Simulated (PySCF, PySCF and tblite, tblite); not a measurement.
# C₄H₇F₃S: conformers and averaged spectra, part 3 of 4

PySCF and tblite. Atoms count from 0. The steps go on from the part before.

## Step 8: Shieldings, conformer 3: PBE0/pcSseg-1

What the job is given:

```
{"job": {"xc": "PBE0", "basis": "pcSseg-1", "kind": "nmr", "pop": false}, "charge": 0, "multiplicity": 1}
F     -2.439230    -0.684577    -0.615299
C     -1.863115     0.336128     0.043039
F     -2.816851     0.869492     0.822597
F     -1.572771     1.260805    -0.883412
C     -0.665019    -0.110114     0.856790
C      0.396700    -0.813439     0.007107
C      1.304714     0.160020    -0.734174
S      2.277607     1.206320     0.407048
H     -1.048643    -0.783762     1.624891
H     -0.239122     0.771041     1.342800
H      1.005925    -1.437747     0.664337
H     -0.088209    -1.468979    -0.720261
H      0.735043     0.862018    -1.339983
H      2.003038    -0.375267    -1.376150
H      3.005520     0.216050     0.922151
```

Output:

```text
coarse grid: 13568 points
cycle   1  E = -853.5125777065  dE =  1.027e+00  |g| = 8.702e-01  |ddm| = 3.325e+00
cycle   2  E = -853.4058706033  dE =  1.067e-01  |g| = 1.249e+00  |ddm| = 1.054e+00
cycle   3  E = -853.6437456305  dE = -2.379e-01  |g| = 6.328e-02  |ddm| = 5.945e-01
cycle   4  E = -853.6444364509  dE = -6.908e-04  |g| = 3.435e-02  |ddm| = 8.357e-02
cycle   5  E = -853.6446905498  dE = -2.541e-04  |g| = 5.418e-03  |ddm| = 3.000e-02
cycle   6  E = -853.6446972879  dE = -6.738e-06  |g| = 1.811e-03  |ddm| = 7.974e-03
final grid: 129000 points
cycle   7  E = -853.7137046542  dE = -4.677e-05  |g| = 1.043e-02  |ddm| = 2.803e-02
cycle   8  E = -853.7136845113  dE =  2.014e-05  |g| = 1.425e-02  |ddm| = 1.982e-02
cycle   9  E = -853.7137295583  dE = -4.505e-05  |g| = 8.360e-04  |ddm| = 1.166e-02
cycle  10  E = -853.7137296810  dE = -1.226e-07  |g| = 2.403e-04  |ddm| = 8.866e-04
cycle  11  E = -853.7137296909  dE = -9.892e-09  |g| = 7.523e-05  |ddm| = 2.089e-04
cycle  12  E = -853.7137296919  dE = -9.636e-10  |g| = 2.012e-05  |ddm| = 6.297e-05
converged SCF energy = -853.7137296919

GIAO shielding tensors (ppm)
atom      isotropic    diamagn.    paramagn.     s11        s22        s33       span
  0 F      258.765     473.955    -215.190    166.188    261.927    348.179    181.991
  1 C       50.242     242.107    -191.865     45.161     46.902     58.663     13.502
  2 F      246.809     470.213    -223.404    156.383    243.508    340.535    184.151
  3 F      258.065     475.770    -217.705    174.411    259.407    340.377    165.966
  4 C      154.153     250.810     -96.657    141.338    147.082    174.039     32.701
  5 C      155.786     248.510     -92.723    144.600    152.345    170.414     25.813
  6 C      156.297     248.638     -92.340    136.902    162.661    169.328     32.427
  7 S      602.280    1055.079    -452.799    433.631    526.440    846.770    413.138
  8 H       29.740      29.746      -0.006     24.681     29.002     35.538     10.857
  9 H       28.379      29.872      -1.494     23.385     28.941     32.810      9.424
 10 H       30.547      31.900      -1.353     25.463     29.438     36.739     11.277
 11 H       29.411      31.311      -1.900     24.442     28.684     35.107     10.664
 12 H       29.218      30.425      -1.206     23.329     29.241     35.085     11.756
 13 H       28.741      29.795      -1.054     21.599     28.466     36.158     14.558
 14 H       30.613      30.104       0.509     23.305     27.990     40.543     17.238
```

Run time: 20 s. Hardware: 1 thread of Arm Neoverse V1, shared host; peak memory 0.77 GiB.

In short: HOMO -7.12 eV, LUMO 0.40 eV; dipole 2.86 D.

## Step 9: Shieldings, conformer 4: PBE0/pcSseg-1

What the job is given:

```
{"job": {"xc": "PBE0", "basis": "pcSseg-1", "kind": "nmr", "pop": false}, "charge": 0, "multiplicity": 1}
F     -1.633216     0.380185     1.212460
C     -1.836758     0.133003    -0.090815
F     -1.835078     1.324798    -0.706487
F     -3.088128    -0.343879    -0.189190
C     -0.827397    -0.833269    -0.681010
C      0.557836    -0.210078    -0.870246
C      1.248516     0.124021     0.445214
S      2.988816     0.606165     0.167978
H     -1.223815    -1.150609    -1.647442
H     -0.779936    -1.700297    -0.019609
H      1.176987    -0.921625    -1.420133
H      0.467418     0.693896    -1.477499
H      1.300875    -0.750589     1.093376
H      0.756798     0.934454     0.980362
H      2.722668     1.721812    -0.508114
```

Output:

```text
coarse grid: 13568 points
cycle   1  E = -853.5110865662  dE =  1.025e+00  |g| = 8.717e-01  |ddm| = 3.335e+00
cycle   2  E = -853.4023041565  dE =  1.088e-01  |g| = 1.255e+00  |ddm| = 1.068e+00
cycle   3  E = -853.6427223293  dE = -2.404e-01  |g| = 6.340e-02  |ddm| = 6.032e-01
cycle   4  E = -853.6434185875  dE = -6.963e-04  |g| = 3.368e-02  |ddm| = 8.173e-02
cycle   5  E = -853.6436614287  dE = -2.428e-04  |g| = 5.570e-03  |ddm| = 2.971e-02
cycle   6  E = -853.6436687840  dE = -7.355e-06  |g| = 2.087e-03  |ddm| = 9.249e-03
final grid: 129000 points
cycle   7  E = -853.7129416375  dE = -4.626e-05  |g| = 1.083e-02  |ddm| = 2.923e-02
cycle   8  E = -853.7129190341  dE =  2.260e-05  |g| = 1.478e-02  |ddm| = 2.240e-02
cycle   9  E = -853.7129690040  dE = -4.997e-05  |g| = 8.402e-04  |ddm| = 1.326e-02
cycle  10  E = -853.7129691206  dE = -1.167e-07  |g| = 2.547e-04  |ddm| = 8.543e-04
cycle  11  E = -853.7129691318  dE = -1.119e-08  |g| = 6.663e-05  |ddm| = 2.039e-04
cycle  12  E = -853.7129691325  dE = -7.390e-10  |g| = 2.118e-05  |ddm| = 5.793e-05
converged SCF energy = -853.7129691325

GIAO shielding tensors (ppm)
atom      isotropic    diamagn.    paramagn.     s11        s22        s33       span
  0 F      248.196     476.642    -228.446    162.023    249.491    333.075    171.051
  1 C       51.050     241.509    -190.459     46.805     49.150     57.196     10.391
  2 F      263.336     475.290    -211.954    171.278    275.782    342.949    171.671
  3 F      246.418     469.904    -223.486    157.575    240.562    341.117    183.543
  4 C      148.229     250.875    -102.646    134.816    146.323    163.546     28.730
  5 C      152.433     249.463     -97.030    131.436    148.857    177.006     45.569
  6 C      156.606     248.244     -91.638    136.452    159.523    173.844     37.393
  7 S      577.823    1054.032    -476.209    420.183    513.641    799.645    379.463
  8 H       29.432      29.272       0.160     24.468     28.783     35.045     10.577
  9 H       29.696      30.678      -0.982     25.939     29.088     34.061      8.122
 10 H       29.832      31.081      -1.248     24.373     30.318     34.806     10.433
 11 H       29.883      32.264      -2.381     25.446     31.058     33.146      7.700
 12 H       29.890      30.712      -0.822     23.951     30.322     35.398     11.447
 13 H       28.525      31.394      -2.869     20.928     29.676     34.970     14.041
 14 H       30.126      29.381       0.745     22.813     28.737     38.829     16.016
```

It took 20 s on 1 thread of Arm Neoverse V1, shared host; peak memory 0.82 GiB.

This run: HOMO -6.97 eV, LUMO 0.50 eV; dipole 1.54 D.

## Step 10: Shieldings, conformer 5: PBE0/pcSseg-1

What the job is given:

```
{"job": {"xc": "PBE0", "basis": "pcSseg-1", "kind": "nmr", "pop": false}, "charge": 0, "multiplicity": 1}
F      2.225917     2.107967     0.491590
C      1.850639     0.879175     0.101695
F      2.653591     0.016153     0.744298
F      2.152379     0.782424    -1.200312
C      0.384808     0.620926     0.381575
C     -0.019022    -0.779664    -0.080176
C     -1.455746    -1.119121     0.289429
S     -2.689589    -0.079128    -0.574904
H     -0.187755     1.384497    -0.149019
H      0.231919     0.737901     1.456895
H      0.101815    -0.850474    -1.162995
H      0.639522    -1.517511     0.385236
H     -1.629696    -1.027482     1.360332
H     -1.687741    -2.136484    -0.022285
H     -2.575456     0.988809     0.211924
```

Output:

```text
coarse grid: 13568 points
cycle   1  E = -853.5114058542  dE =  1.028e+00  |g| = 8.729e-01  |ddm| = 3.356e+00
cycle   2  E = -853.4023029081  dE =  1.091e-01  |g| = 1.257e+00  |ddm| = 1.079e+00
cycle   3  E = -853.6435490640  dE = -2.412e-01  |g| = 6.366e-02  |ddm| = 6.096e-01
cycle   4  E = -853.6442600025  dE = -7.109e-04  |g| = 3.387e-02  |ddm| = 8.702e-02
cycle   5  E = -853.6445063316  dE = -2.463e-04  |g| = 5.167e-03  |ddm| = 2.879e-02
cycle   6  E = -853.6445122917  dE = -5.960e-06  |g| = 1.517e-03  |ddm| = 6.982e-03
final grid: 129000 points
cycle   7  E = -853.7138699862  dE = -4.713e-05  |g| = 9.321e-03  |ddm| = 2.728e-02
cycle   8  E = -853.7138559264  dE =  1.406e-05  |g| = 1.243e-02  |ddm| = 1.780e-02
cycle   9  E = -853.7138896813  dE = -3.375e-05  |g| = 7.520e-04  |ddm| = 1.036e-02
cycle  10  E = -853.7138897745  dE = -9.317e-08  |g| = 2.234e-04  |ddm| = 7.828e-04
cycle  11  E = -853.7138897832  dE = -8.754e-09  |g| = 5.861e-05  |ddm| = 2.000e-04
cycle  12  E = -853.7138897839  dE = -6.542e-10  |g| = 1.664e-05  |ddm| = 5.466e-05
converged SCF energy = -853.7138897839

GIAO shielding tensors (ppm)
atom      isotropic    diamagn.    paramagn.     s11        s22        s33       span
  0 F      250.479     470.723    -220.244    160.013    248.294    343.130    183.117
  1 C       50.705     242.591    -191.886     45.301     48.909     57.905     12.603
  2 F      258.873     473.581    -214.708    168.683    263.072    344.864    176.181
  3 F      260.817     474.399    -213.582    171.670    268.056    342.724    171.055
  4 C      150.169     251.960    -101.791    130.549    147.270    172.687     42.138
  5 C      156.416     249.316     -92.900    146.073    150.034    173.139     27.065
  6 C      155.960     247.614     -91.654    135.884    161.235    170.759     34.875
  7 S      605.218    1054.851    -449.633    470.179    565.152    780.323    310.144
  8 H       29.177      31.631      -2.454     24.010     30.604     32.916      8.905
  9 H       30.201      31.503      -1.302     25.728     30.565     34.309      8.580
 10 H       29.955      31.581      -1.626     25.038     30.458     34.369      9.331
 11 H       29.677      31.622      -1.946     23.564     30.044     35.422     11.858
 12 H       29.219      30.045      -0.826     23.110     28.769     35.779     12.669
 13 H       29.065      29.115      -0.050     22.205     28.441     36.548     14.342
 14 H       30.097      29.979       0.118     22.819     28.982     38.490     15.671
```

Wall time 20 s (1 thread of Arm Neoverse V1, shared host); peak memory 0.82 GiB.

Key values: HOMO -7.18 eV, LUMO 0.35 eV; dipole 2.07 D.

## Step 11: Shieldings, conformer 6: PBE0/pcSseg-1

What the job is given:

```
{"job": {"xc": "PBE0", "basis": "pcSseg-1", "kind": "nmr", "pop": false}, "charge": 0, "multiplicity": 1}
F     -2.573112     0.100372    -1.196058
C     -2.094204     0.489101    -0.001930
F     -2.510491    -0.424233     0.886768
F     -2.723974     1.634193     0.302517
C     -0.589675     0.652395    -0.012546
C      0.101163    -0.669762    -0.348325
C      1.609918    -0.510531    -0.431067
S      2.291462    -0.013662     1.204683
H     -0.283445     1.005660     0.974085
H     -0.346630     1.417487    -0.752718
H     -0.144302    -1.409403     0.416850
H     -0.264572    -1.038258    -1.310109
H      1.883582     0.259218    -1.152788
H      2.074710    -1.456595    -0.705277
H      3.565156    -0.027993     0.822749
```

Output:

```text
coarse grid: 13568 points
cycle   1  E = -853.5109184157  dE =  1.023e+00  |g| = 8.721e-01  |ddm| = 3.358e+00
cycle   2  E = -853.4010977027  dE =  1.098e-01  |g| = 1.257e+00  |ddm| = 1.062e+00
cycle   3  E = -853.6426422447  dE = -2.415e-01  |g| = 6.017e-02  |ddm| = 6.037e-01
cycle   4  E = -853.6432239482  dE = -5.817e-04  |g| = 3.508e-02  |ddm| = 8.445e-02
cycle   5  E = -853.6434916422  dE = -2.677e-04  |g| = 5.113e-03  |ddm| = 3.143e-02
cycle   6  E = -853.6434974561  dE = -5.814e-06  |g| = 1.238e-03  |ddm| = 5.798e-03
final grid: 129000 points
cycle   7  E = -853.7127583626  dE = -4.884e-05  |g| = 9.414e-03  |ddm| = 2.835e-02
cycle   8  E = -853.7127443553  dE =  1.401e-05  |g| = 1.254e-02  |ddm| = 1.737e-02
cycle   9  E = -853.7127786383  dE = -3.428e-05  |g| = 8.386e-04  |ddm| = 1.001e-02
cycle  10  E = -853.7127787623  dE = -1.240e-07  |g| = 2.148e-04  |ddm| = 8.528e-04
cycle  11  E = -853.7127787701  dE = -7.793e-09  |g| = 6.497e-05  |ddm| = 1.796e-04
cycle  12  E = -853.7127787709  dE = -7.690e-10  |g| = 1.776e-05  |ddm| = 5.669e-05
converged SCF energy = -853.7127787709

GIAO shielding tensors (ppm)
atom      isotropic    diamagn.    paramagn.     s11        s22        s33       span
  0 F      259.959     473.403    -213.444    168.108    265.793    345.977    177.870
  1 C       50.843     242.949    -192.106     45.845     48.698     57.985     12.140
  2 F      261.600     474.039    -212.438    171.735    269.266    343.800    172.065
  3 F      250.778     470.271    -219.493    160.501    249.386    342.448    181.948
  4 C      149.431     250.828    -101.398    129.756    147.804    170.732     40.976
  5 C      161.339     248.499     -87.161    151.752    159.479    172.786     21.034
  6 C      156.065     248.502     -92.437    138.410    162.061    167.724     29.314
  7 S      620.012    1055.220    -435.208    467.440    537.433    855.162    387.722
  8 H       29.118      30.319      -1.201     23.213     31.188     32.953      9.740
  9 H       29.950      30.705      -0.755     25.322     30.405     34.122      8.801
 10 H       29.901      31.149      -1.247     24.817     30.525     34.362      9.545
 11 H       29.637      31.108      -1.471     23.524     30.004     35.382     11.859
 12 H       29.057      30.735      -1.678     23.370     28.515     35.287     11.917
 13 H       28.631      29.740      -1.110     21.761     28.320     35.811     14.050
 14 H       30.017      29.198       0.819     22.165     27.014     40.871     18.706
```

Run time: 20 s. Hardware: 1 thread of Arm Neoverse V1, shared host; peak memory 0.82 GiB.

In short: HOMO -7.07 eV, LUMO 0.29 eV; dipole 3.18 D.

## Step 12: Shieldings, conformer 7: PBE0/pcSseg-1

What the job is given:

```
{"job": {"xc": "PBE0", "basis": "pcSseg-1", "kind": "nmr", "pop": false}, "charge": 0, "multiplicity": 1}
F     -1.271983     1.040507     1.149736
C     -1.624739     0.420072     0.009739
F     -2.606062     1.163071    -0.525949
F     -2.182402    -0.744211     0.372689
C     -0.468598     0.246366    -0.955512
C      0.511126    -0.852029    -0.537613
C      1.246241    -0.577032     0.769538
S      2.226879     0.970267     0.724441
H      0.044442     1.207138    -1.036626
H     -0.901847     0.000814    -1.926659
H     -0.024116    -1.799355    -0.438063
H      1.246137    -0.958847    -1.337171
H      1.972209    -1.369156     0.950164
H      0.571875    -0.519590     1.620659
H      1.256424     1.779975     1.138716
```

Output:

```text
coarse grid: 13568 points
cycle   1  E = -853.5128044901  dE =  1.024e+00  |g| = 8.703e-01  |ddm| = 3.341e+00
cycle   2  E = -853.4040103184  dE =  1.088e-01  |g| = 1.252e+00  |ddm| = 1.064e+00
cycle   3  E = -853.6438431804  dE = -2.398e-01  |g| = 6.273e-02  |ddm| = 6.038e-01
cycle   4  E = -853.6445066181  dE = -6.634e-04  |g| = 3.438e-02  |ddm| = 8.209e-02
cycle   5  E = -853.6447584301  dE = -2.518e-04  |g| = 5.421e-03  |ddm| = 2.961e-02
cycle   6  E = -853.6447652870  dE = -6.857e-06  |g| = 1.863e-03  |ddm| = 8.733e-03
final grid: 129000 points
cycle   7  E = -853.7139722178  dE = -4.920e-05  |g| = 1.037e-02  |ddm| = 2.894e-02
cycle   8  E = -853.7139519048  dE =  2.031e-05  |g| = 1.422e-02  |ddm| = 2.039e-02
cycle   9  E = -853.7139967807  dE = -4.488e-05  |g| = 7.866e-04  |ddm| = 1.204e-02
cycle  10  E = -853.7139968846  dE = -1.040e-07  |g| = 2.520e-04  |ddm| = 8.182e-04
cycle  11  E = -853.7139968956  dE = -1.094e-08  |g| = 7.094e-05  |ddm| = 2.220e-04
cycle  12  E = -853.7139968964  dE = -8.588e-10  |g| = 1.993e-05  |ddm| = 6.127e-05
converged SCF energy = -853.7139968964

GIAO shielding tensors (ppm)
atom      isotropic    diamagn.    paramagn.     s11        s22        s33       span
  0 F      253.691     476.201    -222.511    162.057    254.054    344.960    182.903
  1 C       50.695     241.857    -191.162     46.091     47.702     58.291     12.199
  2 F      244.388     470.657    -226.269    154.911    237.530    340.723    185.812
  3 F      261.184     474.683    -213.499    166.757    274.939    341.856    175.099
  4 C      154.080     251.251     -97.171    136.237    148.961    177.041     40.803
  5 C      157.531     248.046     -90.515    149.215    152.884    170.495     21.280
  6 C      158.221     248.826     -90.606    136.344    165.300    173.017     36.673
  7 S      624.626    1055.392    -430.767    499.926    575.707    798.243    298.317
  8 H       28.801      30.670      -1.868     24.995     29.318     32.091      7.097
  9 H       29.660      29.569       0.091     24.521     28.730     35.727     11.206
 10 H       29.575      30.933      -1.358     24.803     28.063     35.859     11.056
 11 H       30.232      30.574      -0.342     25.009     28.606     37.079     12.070
 12 H       29.192      29.511      -0.320     22.151     28.449     36.975     14.825
 13 H       28.878      31.052      -2.174     24.663     27.723     34.248      9.585
 14 H       29.776      30.326      -0.550     21.726     29.454     38.148     16.422
```

Run time: 21 s. Hardware: 1 thread of Arm Neoverse V1, shared host; peak memory 0.83 GiB.

This run: HOMO -7.06 eV, LUMO 0.63 eV; dipole 1.58 D.

## Step 13: Shieldings, conformer 8: PBE0/pcSseg-1

What the job is given:

```
{"job": {"xc": "PBE0", "basis": "pcSseg-1", "kind": "nmr", "pop": false}, "charge": 0, "multiplicity": 1}
F      3.086380    -0.055796    -0.562797
C      1.869873     0.329311    -0.141544
F      1.559449     1.423187    -0.854282
F      2.016624     0.729931     1.128188
C      0.857079    -0.789940    -0.293655
C     -0.456785    -0.521665     0.444543
C     -1.243324     0.641738    -0.144415
S     -2.855755     0.842195     0.688779
H      1.325401    -1.692381     0.104074
H      0.683364    -0.926970    -1.362884
H     -1.061576    -1.429950     0.388179
H     -0.252785    -0.322211     1.498449
H     -1.424948     0.506808    -1.210793
H     -0.735245     1.591689     0.011960
H     -3.372165    -0.317956     0.284285
```

Output:

```text
coarse grid: 13568 points
cycle   1  E = -853.5100821333  dE =  1.026e+00  |g| = 8.717e-01  |ddm| = 3.338e+00
cycle   2  E = -853.4024318932  dE =  1.077e-01  |g| = 1.253e+00  |ddm| = 1.081e+00
cycle   3  E = -853.6420040406  dE = -2.396e-01  |g| = 6.501e-02  |ddm| = 6.063e-01
cycle   4  E = -853.6427540154  dE = -7.500e-04  |g| = 3.367e-02  |ddm| = 8.498e-02
cycle   5  E = -853.6429985378  dE = -2.445e-04  |g| = 5.434e-03  |ddm| = 2.980e-02
cycle   6  E = -853.6430053539  dE = -6.816e-06  |g| = 2.208e-03  |ddm| = 9.302e-03
final grid: 129000 points
cycle   7  E = -853.7128172730  dE = -4.532e-05  |g| = 1.090e-02  |ddm| = 2.873e-02
cycle   8  E = -853.7127944348  dE =  2.284e-05  |g| = 1.490e-02  |ddm| = 2.279e-02
cycle   9  E = -853.7128449401  dE = -5.051e-05  |g| = 8.589e-04  |ddm| = 1.347e-02
cycle  10  E = -853.7128450623  dE = -1.223e-07  |g| = 2.512e-04  |ddm| = 8.836e-04
cycle  11  E = -853.7128450731  dE = -1.079e-08  |g| = 6.962e-05  |ddm| = 2.099e-04
cycle  12  E = -853.7128450740  dE = -8.333e-10  |g| = 2.053e-05  |ddm| = 5.893e-05
converged SCF energy = -853.7128450740

GIAO shielding tensors (ppm)
atom      isotropic    diamagn.    paramagn.     s11        s22        s33       span
  0 F      245.434     469.974    -224.540    156.237    238.346    341.719    185.483
  1 C       51.192     242.157    -190.965     46.939     49.452     57.184     10.246
  2 F      247.933     475.831    -227.897    162.089    249.249    332.463    170.374
  3 F      263.283     474.957    -211.674    171.937    276.131    341.782    169.845
  4 C      148.741     250.886    -102.145    134.233    146.843    165.146     30.913
  5 C      152.342     249.271     -96.929    132.454    148.127    176.445     43.990
  6 C      156.331     248.317     -91.986    136.109    159.030    173.855     37.746
  7 S      574.769    1053.905    -479.136    418.980    505.909    799.418    380.438
  8 H       29.459      29.732      -0.273     24.433     28.887     35.058     10.625
  9 H       29.729      30.888      -1.159     25.948     29.228     34.011      8.063
 10 H       30.399      32.315      -1.917     24.687     31.271     35.238     10.551
 11 H       29.418      31.551      -2.133     25.088     30.325     32.841      7.753
 12 H       29.159      31.003      -1.844     22.299     30.611     34.568     12.270
 13 H       29.188      30.654      -1.466     22.239     30.134     35.190     12.951
 14 H       30.268      29.387       0.881     23.102     28.561     39.140     16.038
```

Wall time 20 s (1 thread of Arm Neoverse V1, shared host); peak memory 0.83 GiB.

In short: HOMO -6.99 eV, LUMO 0.39 eV; dipole 2.85 D.

[end of part 3 of 4]
